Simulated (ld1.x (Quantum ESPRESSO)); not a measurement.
# A TM potential for Nd, from input to tests

Aim: build the potential from the settings below, then test how well it stands in for the atom: other configurations, scattering, ghost states and the plane-wave cutoff that it needs.

The numbers are computed with ld1.x (Quantum ESPRESSO) 7.5 (PBE, scalar-relativistic, spin-unpolarised reference atom).

**1. Settings**

The settings as typed:

- element: neodymium (Nd, Z = 60)
- type: norm-conserving Troullier–Martins (Kleinman–Bylander form)
- frozen core: [Xe]
- valence charge: 6
- reference configuration: 4f4 5d0 6s2 6p0
- partial waves: 6s (bound): rc 4.10 bohr; 6p (bound, empty): rc 3.55 bohr; 5d (bound, empty): rc 2.45 bohr; 4f (bound): rc 1.65 bohr
- local potential: the f channel
- core correction: a·sin(br)/r model core inside 0.95 bohr

An earlier all-electron run gives the scale for the radii.

All-electron outer shells of the reference configuration (PBE, scalar-relativistic, ld1.x):

```tsv
shell	level (eV)	outermost node (bohr)	outermost maximum (bohr)
5s	-40.46	0.72	1.32
5p	-22.09	0.77	1.50
6s	-3.50	1.77	3.78
5d	-1.92	0.88	2.24
4f	-1.75	–	0.67
6p	-1.23	2.14	5.04
```

**2. Generation**

Input file Nd.in:

```
 &input
   title='Nd', zed=60., rel=1, dft='PBE', iswitch=3,
   config='[Xe] 4f4 5d0 6s2 6p0',
   nld=4, rlderiv=4.45, eminld=-2.0, emaxld=5.0, deld=0.02
 /
 &inputp
   pseudotype=2, tm=.true., lloc=3,
   nlcc=.true., rcore=0.95,
   file_pseudopw='Nd.UPF', file_wfcaegen='ae.wfc', file_wfcncgen='nc.wfc', file_beta='beta', file_chi='chi'
 /
4
6S  1  0   2.00   0.00  4.10  4.10  0.0
6P  2  1   0.00   0.00  3.55  3.55  0.0
5D  3  2   0.00   0.00  2.45  2.45  0.0
4F  4  3   4.00   0.00  1.65  1.65  0.0
 &test
   configts(1)='4f4 5d0 6s2 6p0'
 /
```

The run is started by

```console
$ ld1.x < Nd.in > Nd.out
```

What the program wrote to Nd.out (without the banner and most projector matrices):

```text
     Program LD1 v.7.5
     --------------------------- All-electron run ----------------------------

     Nd
     scalar relativistic calculation

     atomic number is 60.00
     dft =PBE   lsd =0 sic =0 latt =0  beta=0.20 tr2=1.0E-14
     Exchange-correlation= PBE
                           (   1   4   3   4   0   0   0)
     mesh =1257 r(mesh) = 100.04854 a.u. xmin = -7.00 dx = 0.01250
     1 Ry =  13.60569312 eV, c = 137.03599908

     n l     nl                  e(Ry)          e(Ha)          e(eV)
     1 0     1S 1( 2.00)     -3190.1189     -1595.0594    -43403.7785
     2 0     2S 1( 2.00)      -515.9784      -257.9892     -7020.2431
     2 1     2P 1( 6.00)      -461.2298      -230.6149     -6275.3515
     3 0     3S 1( 2.00)      -111.9436       -55.9718     -1523.0700
     3 1     3P 1( 6.00)       -94.6801       -47.3401     -1288.1884
     4 0     4S 1( 2.00)       -22.2614       -11.1307      -302.8824
     4 1     4P 1( 6.00)       -16.6084        -8.3042      -225.9694
     3 2     3D 1(10.00)       -70.7413       -35.3706      -962.4844
     5 0     5S 1( 2.00)        -2.9740        -1.4870       -40.4628
     5 1     5P 1( 6.00)        -1.6235        -0.8117       -22.0885
     4 2     4D 1(10.00)        -8.5754        -4.2877      -116.6739
     4 3     4F 1( 4.00)        -0.1287        -0.0644        -1.7511
     5 2     5D 1( 0.00)        -0.1409        -0.0705        -1.9173
     6 0     6S 1( 2.00)        -0.2574        -0.1287        -3.5017
     6 1     6P 1( 0.00)        -0.0905        -0.0453        -1.2318

     final scf error:  2.0E-15 reached in  33 iterations

     Etot =  -19247.976099 Ry,   -9623.988049 Ha, -261882.056035 eV

     Ekin =   20487.125564 Ry,   10243.562782 Ha,  278741.543393 eV
     Encl =  -46749.361189 Ry,  -23374.680594 Ha, -636057.462031 eV
     Eh   =    7458.516287 Ry,    3729.258143 Ha,  101478.283748 eV
     Exc  =    -444.256760 Ry,    -222.128380 Ha,   -6044.421145 eV

     normalization and overlap integrals

     s(1S/1S) =  1.000000  <r> =   0.0236  <r2> =    0.0008  r(max) =   0.0151
     s(2S/2S) =  1.000000  <r> =   0.1010  <r2> =    0.0120  r(max) =   0.0857
     s(2P/2P) =  1.000000  <r> =   0.0888  <r2> =    0.0096  r(max) =   0.0693
     s(3S/3S) =  1.000000  <r> =   0.2663  <r2> =    0.0810  r(max) =   0.2449
     s(3P/3P) =  1.000000  <r> =   0.2645  <r2> =    0.0811  r(max) =   0.2389
     s(4S/4S) =  1.000000  <r> =   0.6073  <r2> =    0.4161  r(max) =   0.5659
     s(4P/4P) =  1.000000  <r> =   0.6431  <r2> =    0.4703  r(max) =   0.5875
     s(3D/3D) =  1.000000  <r> =   0.2417  <r2> =    0.0688  r(max) =   0.1956
     s(5S/5S) =  1.000000  <r> =   1.4729  <r2> =    2.4409  r(max) =   1.3240
     s(5P/5P) =  1.000000  <r> =   1.7289  <r2> =    3.3995  r(max) =   1.5003
     s(4D/4D) =  1.000000  <r> =   0.7070  <r2> =    0.5802  r(max) =   0.6176
     s(4F/4F) =  1.000001  <r> =   1.1296  <r2> =    1.8440  r(max) =   0.6657
     s(5D/5D) =  1.000000  <r> =   3.3226  <r2> =   13.7749  r(max) =   2.2382
     s(6S/6S) =  1.000000  <r> =   4.4360  <r2> =   22.3352  r(max) =   3.7835
     s(6P/6P) =  1.000000  <r> =   6.1391  <r2> =   43.2793  r(max) =   5.0438

     ------------------------ End of All-electron run ------------------------

     --------------------- Generating NC pseudopotential ---------------------

      Generating local pot.: lloc=3, matching radius rcloc =   1.6500

      Computing core charge for nlcc:

       r > 0.96 : true rho core
       r < 0.96 : rho core = a sin(br)/r    a=  24.71  b=   2.64

      Integrated core pseudo-charge :  19.00

      Wfc   6S  rcut= 4.078  Using Troullier-Martins method

      Wfc   6P  rcut= 3.510  Using Troullier-Martins method

      Wfc   5D  rcut= 2.474  Using Troullier-Martins method

     ------------------- End of pseudopotential generation -------------------

     [... the all-electron block is printed once more ...]


     Computing logarithmic derivative in   4.42347
     Computing logarithmic derivative in   4.42347
     Computing the partial wave expansion
     R is outside the sphere for l=    0 j= 0.00
     R is outside the sphere for l=    1 j= 0.00
     R is outside the sphere for l=    2 j= 0.00
       no projector for channel:   3

     ---------------------- Testing the pseudopotential ----------------------

     Nd
     scalar relativistic calculation

     atomic number is 60.00   valence charge is  6.00
     dft =PBE   lsd =0 sic =0 latt =0  beta=0.20 tr2=1.0E-14
     mesh =1257 r(mesh) = 100.04854 xmin = -7.00 dx = 0.01250

     n l     nl             e AE (Ry)        e PS (Ry)    De AE-PS (Ry)
     4 3     4F   1( 4.00)       -0.12871       -0.12871       -0.00000
     3 2     5D   1( 0.00)       -0.14092       -0.14092       -0.00000
     1 0     6S   1( 2.00)       -0.25737       -0.25737        0.00000
     2 1     6P   1( 0.00)       -0.09054       -0.09054       -0.00000

     eps = 7.3E-15  iter = 30

     Etot =  -19247.976099 Ry,   -9623.988049 Ha, -261882.056035 eV
     Etotps =   -49.750194 Ry,     -24.875097 Ha,    -676.885878 eV

     Ekin =      74.212593 Ry,      37.106297 Ha,    1009.713770 eV
     Encl =    -101.301409 Ry,     -50.650704 Ha,   -1378.275882 eV
     Ehrt =      17.633255 Ry,       8.816627 Ha,     239.912653 eV
     Ecxc =     -40.835634 Ry,     -20.417817 Ha,    -555.597101 eV
     (Ecc =     -31.493117 Ry,     -15.746558 Ha,    -428.485684 eV)
     Epseu=       0.541000 Ry,       0.270500 Ha,       7.360682 eV

     ---------------------- End of pseudopotential test ----------------------
```

Wall time 2.4 s (1 thread of Neoverse-V1, shared host). This counts the later configuration tests of the new file too.

Partial waves on a coarse radial grid (AE all-electron, PS pseudo):

```csv
r (bohr),6s AE,6s PS
0.205,-0.1027,0.0129
0.410,0.1296,0.0264
0.615,0.0811,0.0414
0.820,-0.1106,0.0586
1.025,-0.2285,0.0788
1.230,-0.2404,0.1030
1.435,-0.1770,0.1321
1.640,-0.0745,0.1666
1.845,0.0404,0.2068
2.050,0.1514,0.2524
2.255,0.2500,0.3020
2.460,0.3328,0.3532
2.665,0.3992,0.4030
2.870,0.4504,0.4477
3.075,0.4879,0.4846
3.280,0.5137,0.5118
3.485,0.5296,0.5289
3.690,0.5370,0.5369
3.895,0.5371,0.5371
4.100,0.5312,0.5312
4.305,0.5202,0.5202
4.510,0.5051,0.5051
4.715,0.4869,0.4869
4.920,0.4662,0.4662
5.125,0.4438,0.4438
5.330,0.4204,0.4204
```

**3. Testing the new file in other configurations**

Input file Nd.test.in:

```
 &input
   title='Nd', zed=60., rel=1, dft='PBE', iswitch=2,
   config='[Xe] 4f4 5d0 6s2 6p0'
 /
 &test
   file_pseudo='Nd.UPF', nconf=8,
   configts(1)='4f4 5d0 6s2 6p0',
   configts(2)='4f4 5d0 6s1 6p0',
   configts(3)='4f4 5d0 6s0 6p0',
   configts(4)='4f3 5d0 6s0 6p0',
   configts(5)='4f4 5d0 6s0 6p1',
   configts(6)='4f3 5d0 6s2 6p0',
   configts(7)='4f4 5d0 6s0 6p2',
   configts(8)='4f5 5d0 6s0 6p0'
 /
```

The run is started by

```console
$ ld1.x < Nd.test.in > Nd.test.out
```

Nd.test.out, the pseudopotential blocks, each with the warnings that came before it:

```text
     ---------------------- Testing the pseudopotential ----------------------

     Nd
     scalar relativistic calculation

     atomic number is 60.00   valence charge is  6.00
     dft =PBE   lsd =0 sic =0 latt =0  beta=0.20 tr2=1.0E-14
     mesh =1257 r(mesh) = 100.04854 xmin = -7.00 dx = 0.01250

     n l     nl             e AE (Ry)        e PS (Ry)    De AE-PS (Ry)
     4 3     4F   1( 4.00)       -0.12871       -0.12871       -0.00000
     3 2     5D   1( 0.00)       -0.14092       -0.14092       -0.00000
     1 0     6S   1( 2.00)       -0.25737       -0.25737        0.00000
     2 1     6P   1( 0.00)       -0.09054       -0.09054       -0.00000

     eps = 5.2E-15  iter = 29

     Etot =  -19247.976098 Ry,   -9623.988049 Ha, -261882.056035 eV
     Etotps =   -49.750193 Ry,     -24.875096 Ha,    -676.885858 eV

     Ekin =      74.212596 Ry,      37.106298 Ha,    1009.713810 eV
     Encl =    -101.301410 Ry,     -50.650705 Ha,   -1378.275893 eV
     Ehrt =      17.633254 Ry,       8.816627 Ha,     239.912648 eV
     Ecxc =     -40.835634 Ry,     -20.417817 Ha,    -555.597100 eV
     (Ecc =     -31.493117 Ry,     -15.746558 Ha,    -428.485684 eV)
     Epseu=       0.541000 Ry,       0.270500 Ha,       7.360678 eV

     ---------------------- End of pseudopotential test ----------------------

     ---------------------- Testing the pseudopotential ----------------------

     Nd
     [...]
     n l     nl             e AE (Ry)        e PS (Ry)    De AE-PS (Ry)
     4 3     4F   1( 4.00)       -0.56207       -0.55894       -0.00313
     3 2     5D   1( 0.00)       -0.53759       -0.53802        0.00043
     1 0     6S   1( 1.00)       -0.60255       -0.60355        0.00100
     2 1     6P   1( 0.00)       -0.38499       -0.38528        0.00028

     eps = 9.9E-15  iter = 15

     Etot =  -19247.549946 Ry,   -9623.774973 Ha, -261876.257938 eV
     Etotps =   -49.323631 Ry,     -24.661815 Ha,    -671.082181 eV
     dEtot_ae =       0.426152 Ry
     dEtot_ps =       0.426562 Ry,   Delta E=      -0.000410 Ry

     [...]
     ---------------------- End of pseudopotential test ----------------------

     ---------------------- Testing the pseudopotential ----------------------

     Nd
     [...]
     n l     nl             e AE (Ry)        e PS (Ry)    De AE-PS (Ry)
     4 3     4F   1( 4.00)       -1.07123       -1.07637        0.00514  !
     3 2     5D   1( 0.00)       -0.99726       -1.00653        0.00927  !
     1 0     6S   1( 0.00)       -0.98448       -0.99525        0.01077  !
     2 1     6P   1( 0.00)       -0.70745       -0.71644        0.00899  !

     eps = 8.2E-15  iter = 19

     Etot =  -19246.757139 Ry,   -9623.378569 Ha, -261865.471244 eV
     Etotps =   -48.526482 Ry,     -24.263241 Ha,    -660.236426 eV
     dEtot_ae =       1.218960 Ry
     dEtot_ps =       1.223711 Ry,   Delta E=      -0.004751 Ry

     [...]
     ---------------------- End of pseudopotential test ----------------------

     Warning: n=2, l=1 expected 0 nodes, found 2
     ---------------------- Testing the pseudopotential ----------------------

     Nd
     [...]
     n l     nl             e AE (Ry)        e PS (Ry)    De AE-PS (Ry)
     4 3     4F   1( 3.00)       -2.26253       -2.48793        0.22540  !
     3 2     5D   1( 0.00)       -1.77290       -1.87205        0.09915  !
     1 0     6S   1( 0.00)       -1.56798       -1.63326        0.06528  !
     2 1     6P   1( 0.00)       -1.21126       -1.36410        0.15284  !

     eps = 3.1E-15  iter =  9

     Etot =  -19245.107187 Ry,   -9622.553593 Ha, -261843.022501 eV
     Etotps =   -46.772791 Ry,     -23.386395 Ha,    -636.376235 eV
     dEtot_ae =       2.868912 Ry
     dEtot_ps =       2.977402 Ry,   Delta E=      -0.108491 Ry

     [...]
     ---------------------- End of pseudopotential test ----------------------

     ---------------------- Testing the pseudopotential ----------------------

     Nd
     [...]
     n l     nl             e AE (Ry)        e PS (Ry)    De AE-PS (Ry)
     4 3     4F   1( 4.00)       -0.64523       -0.64751        0.00228
     3 2     5D   1( 0.00)       -0.60250       -0.60676        0.00426
     1 0     6S   1( 0.00)       -0.65042       -0.65341        0.00299
     2 1     6P   1( 1.00)       -0.43113       -0.43155        0.00043

     eps = 3.0E-15  iter = 15

     Etot =  -19247.331379 Ry,   -9623.665690 Ha, -261873.284183 eV
     Etotps =   -49.103414 Ry,     -24.551707 Ha,    -668.085986 eV
     dEtot_ae =       0.644719 Ry
     dEtot_ps =       0.646779 Ry,   Delta E=      -0.002059 Ry

     [...]
     ---------------------- End of pseudopotential test ----------------------

     ---------------------- Testing the pseudopotential ----------------------

     Nd
     [...]
     n l     nl             e AE (Ry)        e PS (Ry)    De AE-PS (Ry)
     4 3     4F   1( 3.00)       -1.12236       -1.28231        0.15995  !
     3 2     5D   1( 0.00)       -0.73900       -0.77896        0.03997  !
     1 0     6S   1( 2.00)       -0.71219       -0.71061       -0.00158
     2 1     6P   1( 0.00)       -0.45753       -0.44886       -0.00867  !

     eps = 4.7E-15  iter = 15

     Etot =  -19247.374456 Ry,   -9623.687228 Ha, -261873.870276 eV
     Etotps =   -49.077192 Ry,     -24.538596 Ha,    -667.729215 eV
     dEtot_ae =       0.601642 Ry
     dEtot_ps =       0.673001 Ry,   Delta E=      -0.071359 Ry

     [...]
     ---------------------- End of pseudopotential test ----------------------

     ---------------------- Testing the pseudopotential ----------------------

     Nd
     [...]
     n l     nl             e AE (Ry)        e PS (Ry)    De AE-PS (Ry)
     4 3     4F   1( 4.00)       -0.29599       -0.29987        0.00387
     3 2     5D   1( 0.00)       -0.26891       -0.27284        0.00393
     1 0     6S   1( 0.00)       -0.34713       -0.34902        0.00189
     2 1     6P   1( 2.00)       -0.16395       -0.16382       -0.00013

     eps = 3.0E-15  iter = 25

     Etot =  -19247.625972 Ry,   -9623.812986 Ha, -261877.292326 eV
     Etotps =   -49.398164 Ry,     -24.699082 Ha,    -672.096260 eV
     dEtot_ae =       0.350126 Ry
     dEtot_ps =       0.352029 Ry,   Delta E=      -0.001903 Ry

     [...]
     ---------------------- End of pseudopotential test ----------------------

     BEWARE! Errors in PS-KS equations
     Warning: n=1, l=0 expected 0 nodes, found 4
     Warning: n=3, l=2 expected 0 nodes, found 2
     Warning: n=4, l=3 expected 0 nodes, found 1
     ---------------------- Testing the pseudopotential ----------------------

     Nd
     [...]
     n l     nl             e AE (Ry)        e PS (Ry)    De AE-PS (Ry)
     4 3     4F   1( 5.00)       -0.21911       -0.00000       -0.21911  !
     3 2     5D   1( 0.00)       -0.40307       -0.40307        0.00000
     1 0     6S   1( 0.00)       -0.52008       -0.52008        0.00000
     2 1     6P   1( 0.00)       -0.32879       -0.32879        0.00000

     eps = 7.8E-15  iter = 50

     Etot =  -19247.361664 Ry,   -9623.680832 Ha, -261873.696223 eV
     Etotps =   -36.656749 Ry,     -18.328375 Ha,    -498.740479 eV
     dEtot_ae =       0.614435 Ry
     dEtot_ps =      13.093444 Ry,   Delta E=     -12.479009 Ry

     [...]
     ---------------------- End of pseudopotential test ----------------------
```

1 test gave no usable energy difference (4f5 5d0 6s0 6p0).

Excitation and ionisation energies from 4f4 5d0 6s2 6p0, with the error of the potential. A star marks tests that logged a warning.

| valence configuration | charge | ΔE all-electron (eV) | error AE − PS (meV) |
| --- | --- | --- | --- |
| 4f4 5d0 6s1 6p0 | +1 | 5.798 | -5.6 |
| 4f4 5d0 6s0 6p0 | +2 | 16.585 | -65 |
| 4f3 5d0 6s0 6p0 * | +3 | 39.034 | -1476 |
| 4f4 5d0 6s0 6p1 | +1 | 8.772 | -28 |
| 4f3 5d0 6s2 6p0 | +1 | 8.186 | -971 |
| 4f4 5d0 6s0 6p2 | 0 | 4.764 | -26 |

**4. Scattering by logarithmic derivatives**

Taken from the files of the generation run. The phase is arctan(r·u′/u) with u = r·R, unwrapped, with energies in Ry. A pole is an energy at which the radial function vanishes at the test radius. The pseudo phase is shifted by a multiple of π to meet the all-electron one at the reference energy. Levels narrower than the energy grid can be missing from the poles. The last column is the largest difference on the grid between −1 and +1 Ry.

```tsv
channel	radius (bohr)	reference (Ry)	poles AE	poles PS	window around the reference with phases within 0.05 rad (Ry)	largest difference near zero (rad)
s	4.42	-0.26	0.36, 3.43	0.32, 1.73, 4.97	below 0.6	0.173
p	4.42	-0.09	-1.61, 0.96, 4.23	-1.38, 0.85, 2.98	-1.4 to 1.1	0.034
d	4.42	-0.14	0.04, 2.14	0.04, 1.75, 2.44	below 0.7	0.130
f	4.42	-0.13	-0.13, 1.54, 4.02	-0.13, 1.58, 4.31	below 2.2	0.039
```

Phases (rad) along the scan:

```csv
E (Ry),s AE,s PS,d AE,d PS
-2.00,1.389,1.388,1.407,1.407
-1.52,1.350,1.349,1.381,1.381
-1.04,1.270,1.268,1.335,1.335
-0.56,0.948,0.943,1.210,1.210
-0.08,-1.222,-1.226,-1.289,-1.289
0.40,-1.583,-1.605,-1.854,-1.858
0.88,-1.725,-1.898,-3.010,-3.140
1.36,-1.990,-4.517,-4.466,-4.513
1.84,-3.884,-4.744,-4.655,-4.788
2.32,-4.516,-4.878,-4.741,-7.826
2.80,-4.638,-5.338,-4.822,-7.918
3.28,-4.698,-7.447,-4.985,-8.028
3.76,-4.742,-7.714,-6.508,-8.499
4.24,-4.789,-7.792,-7.630,-10.632
4.72,-4.863,-7.836,-7.763,-10.870
```

**5. Plane-wave convergence, by spherical Bessel functions**

A separate test, outside the generator: the pseudo-atom's Hamiltonian at the reference potential is diagonalised in spherical Bessel functions j_l(qr) that vanish at 20 bohr, with q² up to the cutoff.

All-electron valence levels (Ry): 6s -0.2574, 6p -0.0905, 5d -0.1409, 4f -0.1287. The lowest levels of each channel (Ry) by cutoff; the last column sums, over occupied levels, occupation times the distance from the level at 400 Ry. A positive value at high cutoff is not a bound level.

```csv
cutoff (Ry),s #1,s #2,s #3,p #1,p #2,p #3,d #1,f #1,Σ f·Δε (mRy)
8,-17.4125,-0.2573,0.0010,-2.3172,-0.0897,0.0460,-0.1233,0.0890,870.9
15,-25.4709,-0.2574,0.0001,-7.1652,-0.0904,0.0457,-0.1405,0.0890,870.7
21,-29.9372,-0.9399,-0.2574,-10.2527,-0.0905,0.0456,-0.1409,0.0889,870.7
35,-33.8272,-4.2415,-0.2574,-15.8525,-0.0905,0.0447,-0.1409,0.0889,870.6
50,-35.1861,-7.4654,-0.2574,-18.4343,-0.2918,-0.0905,-0.1409,0.0889,870.5
60,-35.3769,-8.5587,-0.2574,-19.2402,-0.6312,-0.0905,-0.1409,0.0888,870.2
90,-35.4491,-9.7792,-0.2574,-19.9322,-1.2824,-0.0905,-0.1409,-0.0101,474.4
120,-35.4507,-9.8745,-0.2574,-19.9599,-1.3919,-0.0905,-0.1409,-0.1218,27.8
140,-35.4523,-9.8757,-0.2574,-19.9602,-1.3954,-0.0905,-0.1409,-0.1277,4.1
160,-35.4532,-9.8763,-0.2574,-19.9610,-1.3955,-0.0905,-0.1409,-0.1285,1.0
180,-35.4536,-9.8773,-0.2574,-19.9616,-1.3957,-0.0905,-0.1409,-0.1285,1.0
230,-35.4537,-9.8785,-0.2574,-19.9622,-1.3962,-0.0905,-0.1409,-0.1287,0.2
400,-35.4537,-9.8786,-0.2574,-19.9622,-1.3963,-0.0905,-0.1409,-0.1287,0.0
```

The sum stays within 10 mRy from 140 Ry and within 1 mRy from 180 Ry. The sum leaves out empty levels, which can need more. Ghost test: ghost states, bound below the all-electron valence or empty levels of the same l: s at -482.4 eV, p at -271.6 eV, s at -134.4 eV, p at -19.0 eV.

**6. Outcome**

| quantity | value |
| --- | --- |
| cutoffs for 10 and 1 mRy, occupied levels | 140 Ry and 180 Ry |
| bound ghosts | s at -482.37 eV, p at -271.60 eV, s at -134.40 eV, p at -19.00 eV |
| largest test error (AE − PS) | -1476 meV, for 4f3 5d0 6s0 6p0 (one of 2 tests with a warning) (1 test unsolved) |
| largest phase difference near zero energy, channels read | 0.173 rad |

**Reading.** It has a bound ghost (s, p), a state that the atom doesn't have, and that rules the file out. By total energies transferability is poor: the largest error is 1476 meV on 39.0 eV, for 4f3 5d0 6s0 6p0. Of the tests 1 gave no usable energy difference, which is a warning in itself. By its cutoff, 140 Ry for the looser tolerance, it is very hard. The slowest occupied level is 4f: taken alone it needs 160 Ry to come within 1 mRy, against 6 Ry or less for 6s. Of the channels read, s scatters worst near zero energy, by up to 0.17 rad. The pseudo curves have a pole with no partner nearby in the atom's: s at 1.73 Ry. At positive energy that is a spurious or a displaced resonance. These are tests on the free atom; a crystal test is still owed.
